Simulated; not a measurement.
# ZrTiO4: the cell at several levels of theory, part 2 of 3

The system is ZrTiO4, tetragonal host, a generated structure that needn't be the ground state.

Plane waves. The steps go on from the part before.

## Step 3: Relaxation with r2SCAN

Start: the result of step 2.

File input.yaml:

```yaml
crystal:
  lattice:
    - [3.5127754605, 0.0, 0.0]
    - [0.0, 3.5127754605, 0.0]
    - [0.0, 0.0, 5.2828431387]
  atoms:
    - { symbol: Zr, position: [0.0, 0.0, 0.0] }
    - { symbol: Ti, position: [0.5, 0.5, 0.5] }
    - { symbol: O, position: [0.5, 0.0, 0.3357935207] }
    - { symbol: O, position: [0.5, 0.0, 0.8122688671] }
    - { symbol: O, position: [0.0, 0.5, 0.6642064793] }
    - { symbol: O, position: [0.0, 0.5, 0.1877311329] }
kpoints:
  mp_grid: { grid: [6, 6, 4] }
hamiltonian:
  xc: r2scan
scf:
  occupations: { method: fermi_dirac, width: 0.02 }
relax:
  f_tol: 0.005
  cell: {}
```

The run is started by

```
dft run input.yaml --threads 4 --pin off --max-ram 6451MiB --backend cpu --events-out ev --progress --plain --runs-dir out
```

The log of the run:

```text
Warning: RAYON_NUM_THREADS=4 ignored (pool sized by the plan → 4); use --threads N
Engine: dft, x86_64-unknown-linux-gnu
Pseudopotentials: kind: paw
Pseudopotential: Zr, paw, valence charge 12, recommended cutoff 500 eV (meta_gga), Zr.paw
Pseudopotential: Ti, paw, valence charge 12, recommended cutoff 500 eV (meta_gga), Ti.paw
Pseudopotential: O, paw, valence charge 6, recommended cutoff 500 eV (meta_gga), O.paw
Functional definition: r2SCAN
  parameter k0 = 0.174
  parameter k1 = 0.065
  parameter a1 = 4.9479
  exchange = r2scan_x(k0 = k0, k1 = k1, a1 = a1)
  correlation = r2scan_c
Crystal: 6 atoms, lattice volume = 65.188 Å³
Basis set: ecut = 500 eV, 1675 PW (Γ), exchange–correlation on 108×108×160 points (64 copies of the dense FFT grid, shifted against one another)
Bands: 30, of which v1, the nominal top of the filled ones, is band 24 counted from 1 (23 counted from 0)
Symmetry: 8 space group operations
Space group: P-4m2 (ITA 115), of the structure as read, at distance tolerance 4.0e-5 Å
k-points: 30 of 144 (time reversal used)
Non-local potential: Zr, projectors of the file, l = 0: 3, l = 1: 2, l = 2: 2, l = 3: 2
Non-local potential: Ti, projectors of the file, l = 0: 3, l = 1: 2, l = 2: 3, l = 3: 1
Non-local potential: O, projectors of the file, l = 0: 2, l = 1: 2, l = 2: 1
PAW form: soft (Blöchl's): semilocal exchange-correlation on the pseudo side does not see the compensation charge
PAW frozen core: Zr, regenerated for the run's functional (the file was generated under x = pbe(κ = 0.804, μ = 0.2195149727645171), c = pbe(β = 0.06672455060314922))
PAW frozen core: Ti, regenerated for the run's functional (the file was generated under x = pbe(κ = 0.804, μ = 0.2195149727645171), c = pbe(β = 0.06672455060314922))
PAW frozen core: O, regenerated for the run's functional (the file was generated under x = pbe(κ = 0.804, μ = 0.2195149727645171), c = pbe(β = 0.06672455060314922))
PAW one-centre angular grid: Zr, 590 points (default); XC on 160 Gauss nodes
PAW one-centre angular grid: Ti, 590 points (default); XC on 160 Gauss nodes
PAW one-centre angular grid: O, 302 points (default); XC on 160 Gauss nodes
Initial density: superposition of atomic densities (neutral atoms: chi_scale 0, normalization atom), corrected by the library's trained network
Initial wavefunctions: pseudopotential atomic-orbital guess
Functional: x = r2scan, c = r2scan; τ floored in thin density (d = 2e-4 eV/Å³)
SCF iter   1: F=—  HF=-8983.659780 eV  |F-HF|=—  |Δ(HF+E_count)|=         —  Δρ=2.35e-2  dr2=4.38e-1  dr2_τ=3.88e-1  ethr=1.77e-3  ⟨swp⟩=6.0  Hψ=3834  notcnv=0
preconditioner: auto → Resta (q_TF=auto, 2.593 Å⁻¹)  ε∞=5.0  [insulator: Δε(μ)=3.314 eV  Ē_g=14.159 eV  σ=0.020 eV  W_gap=1.00  n_scr=20 (ndim 8)  ℏωp=28.4 eV  f_vac=0.016  D(μ)=0.00/eV (n_scr^D=0)  ε∞_Penn≈5.0]
SCF iter   2: F=—  HF=-8983.737965 eV  |F-HF|=—  |Δ(HF+E_count)|=   7.82e-2  Δρ=1.30e-2  dr2=7.82e-2  dr2_τ=2.55e-2  ethr=9.13e-4  ⟨swp⟩=3.1  Hψ=1977  notcnv=0  defer=54
SCF iter   3: F=—  HF=-8983.728719 eV  |F-HF|=—  |Δ(HF+E_count)|=   9.25e-3  Δρ=4.51e-3  dr2=8.66e-3  dr2_τ=8.47e-4  ethr=1.63e-4  ⟨swp⟩=2.2  Hψ=1337  notcnv=0  defer=24
automatic band count: iteration 3 solves 29 bands in place of 30: the levels show a gap, and the empty bands left out lie too high to hold charge; the band table lists the bands solved (type scf.n_extra_bands for more)
SCF iter   4: F=—  HF=-8983.728448 eV  |F-HF|=—  |Δ(HF+E_count)|=   2.71e-4  Δρ=1.82e-3  dr2=1.60e-3  dr2_τ=3.01e-4  ethr=1.80e-5  ⟨swp⟩=2.0  Hψ=1399  notcnv=0  defer=24
SCF iter   5: F=—  HF=-8983.728323 eV  |F-HF|=—  |Δ(HF+E_count)|=   1.25e-4  Δρ=4.67e-4  dr2=1.16e-4  dr2_τ=1.18e-5  ethr=3.33e-6  ⟨swp⟩=2.0  Hψ=1332  notcnv=0  defer=24
SCF iter   6: F=—  HF=-8983.728339 eV  |F-HF|=—  |Δ(HF+E_count)|=   1.57e-5  Δρ=2.86e-4  dr2=6.30e-5  dr2_τ=3.73e-6  ethr=2.42e-7  ⟨swp⟩=2.8  Hψ=1530  notcnv=0  defer=24
SCF iter   7: F=—  HF=-8983.728332 eV  |F-HF|=—  |Δ(HF+E_count)|=   6.61e-6  Δρ=9.46e-5  dr2=7.55e-6  dr2_τ=1.14e-7  ethr=1.31e-7  ⟨swp⟩=2.3  Hψ=1182  notcnv=0  defer=24
SCF iter   8: F=—  HF=-8983.728331 eV  |F-HF|=—  |Δ(HF+E_count)|=   1.12e-6  Δρ=1.46e-5  dr2=1.98e-7  dr2_τ=1.84e-8  ethr=1.57e-8  ⟨swp⟩=2.1  Hψ=1179  notcnv=0  defer=24
SCF iter   9: F=-8983.728331 eV  HF=-8983.728331 eV  |F-HF|=4.17e-8  |Δ(HF+E_count)|=   1.31e-9  Δρ=8.00e-6  dr2=5.03e-8  dr2_τ=1.57e-9  ethr=2.08e-10  ⟨swp⟩=4.0  Hψ=2710  notcnv=0
SCF 1 converged in 9 iterations: F = -8983.728331 eV  dr2 = 5.03e-8
relax step   1: F+E_penalty+E_count = -8983.72833092 eV  Δ(F+E_penalty+E_count) = +0.000e0 eV  max|allowed force component| = 5.363e-2 eV/Å  Δτ_max = 0.0000 Å  P = -4.716 GPa  Ω = 65.188 Å³  (9 SCF iters, dr2 threshold 1.00e-7 eV, accepted)
Crystal: 6 atoms, lattice volume = 63.615 Å³
Basis set: ecut = 500 eV, 1611 PW (Γ), exchange–correlation on 108×108×160 points (64 copies of the dense FFT grid, shifted against one another)
Initial density: handed on by an earlier stage of this run
Initial wavefunctions: those handed on with the density
iter 1 solved again at ethr=2.18e-5 eV; its pass at ethr=3.10e-3 eV (dr2=1.05e-2 eV) is discarded
SCF iter   1: F=—  HF=-8983.733638 eV  |F-HF|=—  |Δ(HF+E_count)|=         —  Δρ=4.23e-3  dr2=1.09e-2  dr2_τ=4.41e-2  ethr=2.18e-5  ⟨swp⟩=1.3  Hψ=4819  notcnv=0
automatic band count: iteration 1 solves 28 bands in place of 30: the levels show a gap, and the empty bands left out lie too high to hold charge; the band table lists the bands solved (type scf.n_extra_bands for more)
preconditioner: auto → Resta (q_TF=auto, 2.603 Å⁻¹)  ε∞=5.6  [insulator: Δε(μ)=2.894 eV  Ē_g=13.360 eV  σ=0.020 eV  W_gap=1.00  n_scr=20 (ndim 8)  ℏωp=28.7 eV  f_vac=0.012  D(μ)=0.00/eV (n_scr^D=0)  ε∞_Penn≈5.6]
SCF iter   2: F=—  HF=-8983.752119 eV  |F-HF|=—  |Δ(HF+E_count)|=   1.85e-2  Δρ=1.90e-3  dr2=2.06e-3  dr2_τ=4.35e-4  ethr=2.18e-5  ⟨swp⟩=2.1  Hψ=1622  notcnv=0
SCF iter   3: F=—  HF=-8983.751968 eV  |F-HF|=—  |Δ(HF+E_count)|=   1.51e-4  Δρ=1.04e-3  dr2=7.20e-4  dr2_τ=4.54e-5  ethr=4.30e-6  ⟨swp⟩=2.1  Hψ=1279  notcnv=0
SCF iter   4: F=—  HF=-8983.751936 eV  |F-HF|=—  |Δ(HF+E_count)|=   3.22e-5  Δρ=6.33e-4  dr2=2.52e-4  dr2_τ=1.96e-5  ethr=1.50e-6  ⟨swp⟩=2.0  Hψ=1159  notcnv=0
SCF iter   5: F=—  HF=-8983.751900 eV  |F-HF|=—  |Δ(HF+E_count)|=   3.62e-5  Δρ=1.59e-4  dr2=2.00e-5  dr2_τ=1.26e-6  ethr=5.25e-7  ⟨swp⟩=2.0  Hψ=1248  notcnv=0
SCF iter   6: F=—  HF=-8983.751902 eV  |F-HF|=—  |Δ(HF+E_count)|=   2.63e-6  Δρ=5.90e-5  dr2=2.36e-6  dr2_τ=2.21e-7  ethr=4.16e-8  ⟨swp⟩=2.2  Hψ=1173  notcnv=0
SCF iter   7: F=-8983.751902 eV  HF=-8983.751902 eV  |F-HF|=6.86e-9  |Δ(HF+E_count)|=   1.78e-7  Δρ=1.49e-5  dr2=1.13e-7  dr2_τ=1.47e-8  ethr=1.25e-9  ⟨swp⟩=4.5  Hψ=3109  notcnv=0
SCF 2 converged in 7 iterations: F = -8983.751902 eV  dr2 = 1.13e-7
relax step   2: F+E_penalty+E_count = -8983.75190241 eV  Δ(F+E_penalty+E_count) = -2.357e-2 eV  max|allowed force component| = 1.404e-1 eV/Å  Δτ_max = 0.0120 Å  P = +0.231 GPa  Ω = 63.615 Å³  energy of the carried Pulay correction = +1.141e-3 eV  (7 SCF iters, dr2 threshold 6.00e-7 eV, accepted)
Crystal: 6 atoms, lattice volume = 63.530 Å³
iter 1 solved again at ethr=6.78e-7 eV; its pass at ethr=3.10e-3 eV (dr2=3.25e-4 eV) is discarded
SCF iter   1: F=—  HF=-8983.752910 eV  |F-HF|=—  |Δ(HF+E_count)|=         —  Δρ=6.73e-4  dr2=3.18e-4  dr2_τ=5.89e-3  ethr=6.78e-7  ⟨swp⟩=2.2  Hψ=4285  notcnv=0
automatic band count: iteration 1 solves 28 bands in place of 30: the levels show a gap, and the empty bands left out lie too high to hold charge; the band table lists the bands solved (type scf.n_extra_bands for more)
preconditioner: auto → Resta (q_TF=auto, 2.604 Å⁻¹)  ε∞=5.6  [insulator: Δε(μ)=2.833 eV  Ē_g=13.321 eV  σ=0.020 eV  W_gap=1.00  n_scr=20 (ndim 8)  ℏωp=28.7 eV  f_vac=0.015  D(μ)=0.00/eV (n_scr^D=0)  ε∞_Penn≈5.6]
SCF iter   2: F=—  HF=-8983.753103 eV  |F-HF|=—  |Δ(HF+E_count)|=   1.93e-4  Δρ=3.46e-4  dr2=8.71e-5  dr2_τ=6.79e-6  ethr=6.63e-7  ⟨swp⟩=2.0  Hψ=1310  notcnv=0
SCF iter   3: F=—  HF=-8983.753094 eV  |F-HF|=—  |Δ(HF+E_count)|=   8.52e-6  Δρ=2.12e-4  dr2=2.74e-5  dr2_τ=3.93e-6  ethr=1.81e-7  ⟨swp⟩=2.0  Hψ=1190  notcnv=0
SCF iter   4: F=—  HF=-8983.753092 eV  |F-HF|=—  |Δ(HF+E_count)|=   2.02e-6  Δρ=7.71e-5  dr2=3.20e-6  dr2_τ=4.52e-7  ethr=5.70e-8  ⟨swp⟩=2.0  Hψ=1228  notcnv=0
SCF iter   5: F=-8983.753093 eV  HF=-8983.753093 eV  |F-HF|=1.16e-7  |Δ(HF+E_count)|=   4.26e-7  Δρ=2.83e-5  dr2=3.43e-7  dr2_τ=3.65e-8  ethr=1.25e-9  ⟨swp⟩=3.0  Hψ=3306  notcnv=0
SCF 3 converged in 5 iterations: F = -8983.753093 eV  dr2 = 3.43e-7
relax step   3: F+E_penalty+E_count = -8983.75309264 eV  Δ(F+E_penalty+E_count) = -1.190e-3 eV  max|allowed force component| = 4.953e-2 eV/Å  Δτ_max = 0.0083 Å  P = +0.214 GPa  Ω = 63.530 Å³  energy of the carried Pulay correction = +1.204e-3 eV  (5 SCF iters, dr2 threshold 6.00e-7 eV, accepted)
Crystal: 6 atoms, lattice volume = 63.494 Å³
iter 1 solved again at ethr=1.92e-7 eV; its pass at ethr=3.10e-3 eV (dr2=9.20e-5 eV) is discarded
SCF iter   1: F=—  HF=-8983.753440 eV  |F-HF|=—  |Δ(HF+E_count)|=         —  Δρ=4.21e-4  dr2=8.77e-5  dr2_τ=1.37e-3  ethr=1.92e-7  ⟨swp⟩=2.0  Hψ=4650  notcnv=0
automatic band count: iteration 1 solves 28 bands in place of 30: the levels show a gap, and the empty bands left out lie too high to hold charge; the band table lists the bands solved (type scf.n_extra_bands for more)
preconditioner: auto → Resta (q_TF=auto, 2.604 Å⁻¹)  ε∞=5.7  [insulator: Δε(μ)=2.832 eV  Ē_g=13.321 eV  σ=0.020 eV  W_gap=1.00  n_scr=20 (ndim 8)  ℏωp=28.7 eV  f_vac=0.015  D(μ)=0.00/eV (n_scr^D=0)  ε∞_Penn≈5.7]
SCF iter   2: F=—  HF=-8983.753486 eV  |F-HF|=—  |Δ(HF+E_count)|=   4.64e-5  Δρ=2.44e-4  dr2=3.14e-5  dr2_τ=2.96e-6  ethr=1.83e-7  ⟨swp⟩=2.0  Hψ=1434  notcnv=0
SCF iter   3: F=—  HF=-8983.753484 eV  |F-HF|=—  |Δ(HF+E_count)|=   2.03e-6  Δρ=1.49e-4  dr2=1.41e-5  dr2_τ=1.36e-6  ethr=6.53e-8  ⟨swp⟩=2.2  Hψ=1229  notcnv=0
SCF iter   4: F=—  HF=-8983.753483 eV  |F-HF|=—  |Δ(HF+E_count)|=   9.71e-7  Δρ=3.73e-5  dr2=4.69e-7  dr2_τ=1.09e-7  ethr=2.93e-8  ⟨swp⟩=2.0  Hψ=1193  notcnv=0
SCF iter   5: F=-8983.753483 eV  HF=-8983.753483 eV  |F-HF|=6.80e-8  |Δ(HF+E_count)|=   2.84e-7  Δρ=1.85e-5  dr2=1.18e-7  dr2_τ=1.38e-8  ethr=6.03e-10  ⟨swp⟩=4.1  Hψ=2848  notcnv=0
SCF 4 converged in 5 iterations: F = -8983.753483 eV  dr2 = 1.18e-7
relax step   4: F+E_penalty+E_count = -8983.75348333 eV  Δ(F+E_penalty+E_count) = -3.907e-4 eV  max|allowed force component| = 3.861e-2 eV/Å  Δτ_max = 0.0030 Å  P = +0.120 GPa  Ω = 63.494 Å³  energy of the carried Pulay correction = +1.231e-3 eV  (5 SCF iters, dr2 threshold 2.90e-7 eV, accepted)
Crystal: 6 atoms, lattice volume = 63.448 Å³
iter 1 solved again at ethr=4.13e-7 eV; its pass at ethr=3.10e-3 eV (dr2=1.98e-4 eV) is discarded
SCF iter   1: F=—  HF=-8983.753658 eV  |F-HF|=—  |Δ(HF+E_count)|=         —  Δρ=6.34e-4  dr2=1.91e-4  dr2_τ=3.82e-3  ethr=4.13e-7  ⟨swp⟩=2.3  Hψ=4369  notcnv=0
automatic band count: iteration 1 solves 28 bands in place of 30: the levels show a gap, and the empty bands left out lie too high to hold charge; the band table lists the bands solved (type scf.n_extra_bands for more)
preconditioner: auto → Resta (q_TF=auto, 2.604 Å⁻¹)  ε∞=5.7  [insulator: Δε(μ)=2.821 eV  Ē_g=13.315 eV  σ=0.020 eV  W_gap=1.00  n_scr=20 (ndim 8)  ℏωp=28.7 eV  f_vac=0.015  D(μ)=0.00/eV (n_scr^D=0)  ε∞_Penn≈5.7]
SCF iter   2: F=—  HF=-8983.753703 eV  |F-HF|=—  |Δ(HF+E_count)|=   4.52e-5  Δρ=3.64e-4  dr2=6.49e-5  dr2_τ=6.94e-6  ethr=3.98e-7  ⟨swp⟩=2.0  Hψ=1320  notcnv=0
SCF iter   3: F=—  HF=-8983.753697 eV  |F-HF|=—  |Δ(HF+E_count)|=   6.32e-6  Δρ=2.04e-4  dr2=2.49e-5  dr2_τ=2.09e-6  ethr=1.35e-7  ⟨swp⟩=2.5  Hψ=1238  notcnv=0
SCF iter   4: F=—  HF=-8983.753696 eV  |F-HF|=—  |Δ(HF+E_count)|=   4.60e-7  Δρ=6.24e-5  dr2=1.53e-6  dr2_τ=3.19e-7  ethr=5.19e-8  ⟨swp⟩=2.0  Hψ=1304  notcnv=0
SCF iter   5: F=—  HF=-8983.753696 eV  |F-HF|=—  |Δ(HF+E_count)|=   3.37e-7  Δρ=2.68e-5  dr2=2.37e-7  dr2_τ=3.02e-8  ethr=3.19e-9  ⟨swp⟩=2.0  Hψ=1221  notcnv=0
SCF iter   6: F=-8983.753697 eV  HF=-8983.753697 eV  |F-HF|=2.47e-8  |Δ(HF+E_count)|=   1.99e-7  Δρ=1.09e-5  dr2=6.10e-8  dr2_τ=9.61e-9  ethr=1.94e-10  ⟨swp⟩=4.3  Hψ=3100  notcnv=0
SCF 5 converged in 6 iterations: F = -8983.753697 eV  dr2 = 6.10e-8
relax step   5: F+E_penalty+E_count = -8983.75369666 eV  Δ(F+E_penalty+E_count) = -2.133e-4 eV  max|allowed force component| = 1.078e-2 eV/Å  Δτ_max = 0.0058 Å  P = -0.008 GPa  Ω = 63.448 Å³  energy of the carried Pulay correction = +1.265e-3 eV  (6 SCF iters, dr2 threshold 9.32e-8 eV, accepted)
Crystal: 6 atoms, lattice volume = 63.451 Å³
iter 1 solved again at ethr=4.70e-9 eV; its pass at ethr=3.10e-3 eV (dr2=2.26e-6 eV) is discarded
SCF iter   1: F=—  HF=-8983.753704 eV  |F-HF|=—  |Δ(HF+E_count)|=         —  Δρ=7.54e-5  dr2=2.10e-6  dr2_τ=6.04e-5  ethr=4.70e-9  ⟨swp⟩=2.0  Hψ=4654  notcnv=0
automatic band count: iteration 1 solves 28 bands in place of 30: the levels show a gap, and the empty bands left out lie too high to hold charge; the band table lists the bands solved (type scf.n_extra_bands for more)
preconditioner: auto → Resta (q_TF=auto, 2.604 Å⁻¹)  ε∞=5.7  [insulator: Δε(μ)=2.816 eV  Ē_g=13.311 eV  σ=0.020 eV  W_gap=1.00  n_scr=20 (ndim 8)  ℏωp=28.7 eV  f_vac=0.016  D(μ)=0.00/eV (n_scr^D=0)  ε∞_Penn≈5.7]
SCF iter   2: F=—  HF=-8983.753708 eV  |F-HF|=—  |Δ(HF+E_count)|=   4.48e-6  Δρ=4.32e-5  dr2=6.12e-7  dr2_τ=8.89e-8  ethr=4.38e-9  ⟨swp⟩=2.0  Hψ=1473  notcnv=0
SCF iter   3: F=—  HF=-8983.753708 eV  |F-HF|=—  |Δ(HF+E_count)|=   5.49e-8  Δρ=2.33e-5  dr2=2.40e-7  dr2_τ=2.31e-8  ethr=1.27e-9  ⟨swp⟩=2.5  Hψ=1401  notcnv=0
SCF iter   4: F=-8983.753708 eV  HF=-8983.753708 eV  |F-HF|=4.55e-9  |Δ(HF+E_count)|=   2.56e-8  Δρ=6.69e-6  dr2=1.83e-8  dr2_τ=4.25e-9  ethr=5.60e-11  ⟨swp⟩=3.0  Hψ=3558  notcnv=0
SCF 6 converged in 4 iterations: F = -8983.753708 eV  dr2 = 1.83e-8
relax step   6: F+E_penalty+E_count = -8983.75370846 eV  Δ(F+E_penalty+E_count) = -1.180e-5 eV  max|allowed force component| = 5.686e-4 eV/Å  Δτ_max = 0.0008 Å  P = -0.002 GPa  Ω = 63.451 Å³  energy of the carried Pulay correction = +1.262e-3 eV  (4 SCF iters, dr2 threshold 2.69e-8 eV, accepted)
Initial wavefunctions: pseudopotential atomic-orbital guess (no wavefunctions were taken with the density)
iter 1 solved again at ethr=3.62e-8 eV; its pass at ethr=3.10e-3 eV (dr2=1.74e-5 eV) is discarded
SCF iter   1: F=—  HF=-8983.752308 eV  |F-HF|=—  |Δ(HF+E_count)|=         —  Δρ=1.07e-4  dr2=7.24e-7  dr2_τ=4.38e-6  ethr=3.62e-8  ⟨swp⟩=3.1  Hψ=6181  notcnv=0
preconditioner: auto → Resta (q_TF=auto, 2.604 Å⁻¹)  ε∞=5.3  [insulator: Δε(μ)=2.817 eV  Ē_g=13.926 eV  σ=0.020 eV  W_gap=1.00  n_scr=20 (ndim 8)  ℏωp=28.7 eV  f_vac=0.015  D(μ)=0.00/eV (n_scr^D=0)  ε∞_Penn≈5.3]
SCF iter   2: F=—  HF=-8983.752311 eV  |F-HF|=—  |Δ(HF+E_count)|=   2.24e-6  Δρ=5.63e-5  dr2=2.09e-7  dr2_τ=2.74e-7  ethr=1.51e-9  ⟨swp⟩=2.7  Hψ=1613  notcnv=0
SCF iter   3: F=—  HF=-8983.752311 eV  |F-HF|=—  |Δ(HF+E_count)|=   3.94e-7  Δρ=1.57e-5  dr2=1.22e-7  dr2_τ=2.16e-8  ethr=4.35e-10  ⟨swp⟩=2.0  Hψ=1539  notcnv=0
SCF iter   4: F=—  HF=-8983.752311 eV  |F-HF|=—  |Δ(HF+E_count)|=   1.67e-8  Δρ=1.98e-6  dr2=1.43e-9  dr2_τ=4.61e-10  ethr=2.55e-10  ⟨swp⟩=2.3  Hψ=1263  notcnv=0
SCF iter   5: F=—  HF=-8983.752311 eV  |F-HF|=—  |Δ(HF+E_count)|=  4.73e-10  Δρ=7.25e-7  dr2=1.61e-10  dr2_τ=5.12e-11  ethr=2.98e-12  ⟨swp⟩=2.0  Hψ=1397  notcnv=0
SCF iter   6: F=-8983.752311 eV  HF=-8983.752311 eV  |F-HF|=3.64e-12  |Δ(HF+E_count)|=  1.38e-10  Δρ=2.96e-7  dr2=4.73e-11  dr2_τ=7.03e-12  ethr=1.00e-12  ⟨swp⟩=4.3  Hψ=3158  notcnv=0
SCF 7 converged in 6 iterations: F = -8983.752311 eV  dr2 = 4.73e-11
relax step   7: F+E_penalty+E_count = -8983.75231089 eV  Δ(F+E_penalty+E_count) = +1.398e-3 eV  max|allowed force component| = 5.935e-4 eV/Å  Δτ_max = 0.0000 Å  P = +0.013 GPa  Ω = 63.451 Å³  stress off target by 3.84e-2 GPa  SCF on the basis re-selected at this cell (its energy is not comparable with the rows above)  (6 SCF iters)
basis re-selected at this cell: Δ(F+E_penalty+E_count) = +1.398e-3 eV, ΔP = +0.015 GPa vs the last step (what re-selecting the basis moved, of the pressure what is left beyond the Pulay correction that the steps carried, after the strain that the cell walked since its last selection, with what the two solves' SCF thresholds leave and, on support functions, any second-order correction that the steps lacked; it is no measure of the basis error at this ecutwfc). This SCF's stress stands 3.84e-2 GPa from its target on what of the cell is left free (relax.cell.stress_tol is 5.00e-2 GPa) and its largest allowed force component is 5.93e-4 eV/Å (relax.f_tol is 5.00e-3 eV/Å): within both
SCF converged after 6 iterations
Free energy (F): -8983.752311 eV
Harris-Foulkes:  -8983.752311 eV  (|F-HF|=3.64e-12)
Internal energy: -8983.752311 eV  (E = F + TS)
E sigma→0 (E₀):  -8983.752311 eV
Fermi energy:    11.616377 eV
--- Per-component energies (eV) ---
  E_band       = -284.291243
  E_kinetic    = 1315.592991
  E_local      = -2586.606052  (includes V_loc(G=0)·N_el)
  E_nonlocal   = 266.698637
  E_hartree    = 923.183205
  E_xc         = -547.185989
  E_vxc        = -773.219506  (∫ρ·V_xc dr)
  E_paw        = -4663.302723  (= ΣΔE_a)
  E_vpaw       = -401.843380  (= ΣTr[D̂ρ^β])
  E_aug_tail   = 0.004172  (compensation charges beyond the density's cutoff)
  E_vtau       = 48.715493  (kinetic-family band-sum trace: ∫τ·v_τ [+ j·A + Jᵃ·Aᵃ] dr)
  E_ewald      = -3691.590587
  E_core_change = -0.545962  (= ΣΔE_core)
  E_smearing   = -0.000000  (= −TS)
  E_closure    = 0.000000  (closes the sum)
  Σ components = -8983.752311   (vs F -8983.752311, Δ=0.00e0)
--- Forces (eV/Å), atoms counted from 1 ---
  atom   1  Zr     0.00000000    -0.00000000    -0.00000000
  atom   2  Ti     0.00000000    -0.00000000     0.00000000
  atom   3  O      0.00000000    -0.00000000    -0.00059346
  atom   4  O     -0.00000000     0.00000000     0.00021890
  atom   5  O      0.00000000    -0.00000000     0.00059346
  atom   6  O     -0.00000000     0.00000000    -0.00021890
  max |Σ_I F_I| component: 2.89e-16 eV/Å
--- Stress (GPa, compression-positive) ---
        0.000671       0.000000      -0.000000
        0.000000       0.000671       0.000000
       -0.000000       0.000000       0.038411
  P = ⅓ Tr σ = 0.0133 GPa (0.133 kbar)
--- Relaxed structure (6 steps of the walk, 6 accepted, 1 SCFs on fresh bases) ---
  F+E_penalty+E_count = -8983.75231089 eV   max|allowed force component| = 5.935e-4 eV/Å   (the final SCF, on the basis selected at the relaxed cell)
  cell:  # Å, volume = 63.4507 Å³
    - [3.4903855977076472, -1.681001278929147e-34, -2.85770217417955e-33]
    - [-1.681001278929147e-34, 3.4903855977076472, 0.0]
    - [-4.2976821300054476e-33, 0.0, 5.208222801463564]
  atoms:
    - { symbol: Zr, position: [-1.439194210066845e-34, -1.0327569072565407e-84, -5.472821579945956e-20] }
    - { symbol: Ti, position: [0.5000000000000001, 0.5000000000000001, 0.5000000000000001] }
    - { symbol: O, position: [0.5000000000000001, -5.345529420184391e-51, 0.33196897129055974] }
    - { symbol: O, position: [0.5000000000000001, -5.345529420184391e-51, 0.8080390067677665] }
    - { symbol: O, position: [-1.0965289219556946e-34, 0.5000000000000001, 0.6680310287094403] }
    - { symbol: O, position: [6.442107416489687e-34, 0.5000000000000001, 0.1919609932322338] }
```

Run time: 19 s. Hardware: 4 threads of Intel Xeon Platinum 8259CL at 2.50GHz (Skylake/Cascade Lake), shared host; peak memory 0.56 GiB.

Step by step:

```tsv
step	energy change (meV/atom)	largest force (eV/Å)	pressure (GPa)	volume (Å³/atom)
1	0.0	0.0536	-4.72	10.865
2	-3.9	0.1404	0.23	10.603
3	-4.1	0.0495	0.21	10.588
4	-4.2	0.0386	0.12	10.582
5	-4.2	0.0108	-0.01	10.575
6	-4.2	0.0006	0.00	10.575
7	-4.0	0.0006	0.01	10.575
```

Step 7 solves the same cell on a plane-wave basis chosen anew, so the energy can jump there without a move.

The table lists every geometry solved, with passes on a fresh basis, whose energies don't compare exactly with the rows above.

```
                       before   after   change
                a (Å)   3.513   3.490  -0.64 %
                c (Å)   5.283   5.208  -1.41 %
     volume (Å³/atom)  10.865  10.575  -2.67 %
shortest distance (Å)   1.959   1.952  -0.34 %
          space group   P-4m2   P-4m2     same
```

[end of part 2 of 3]
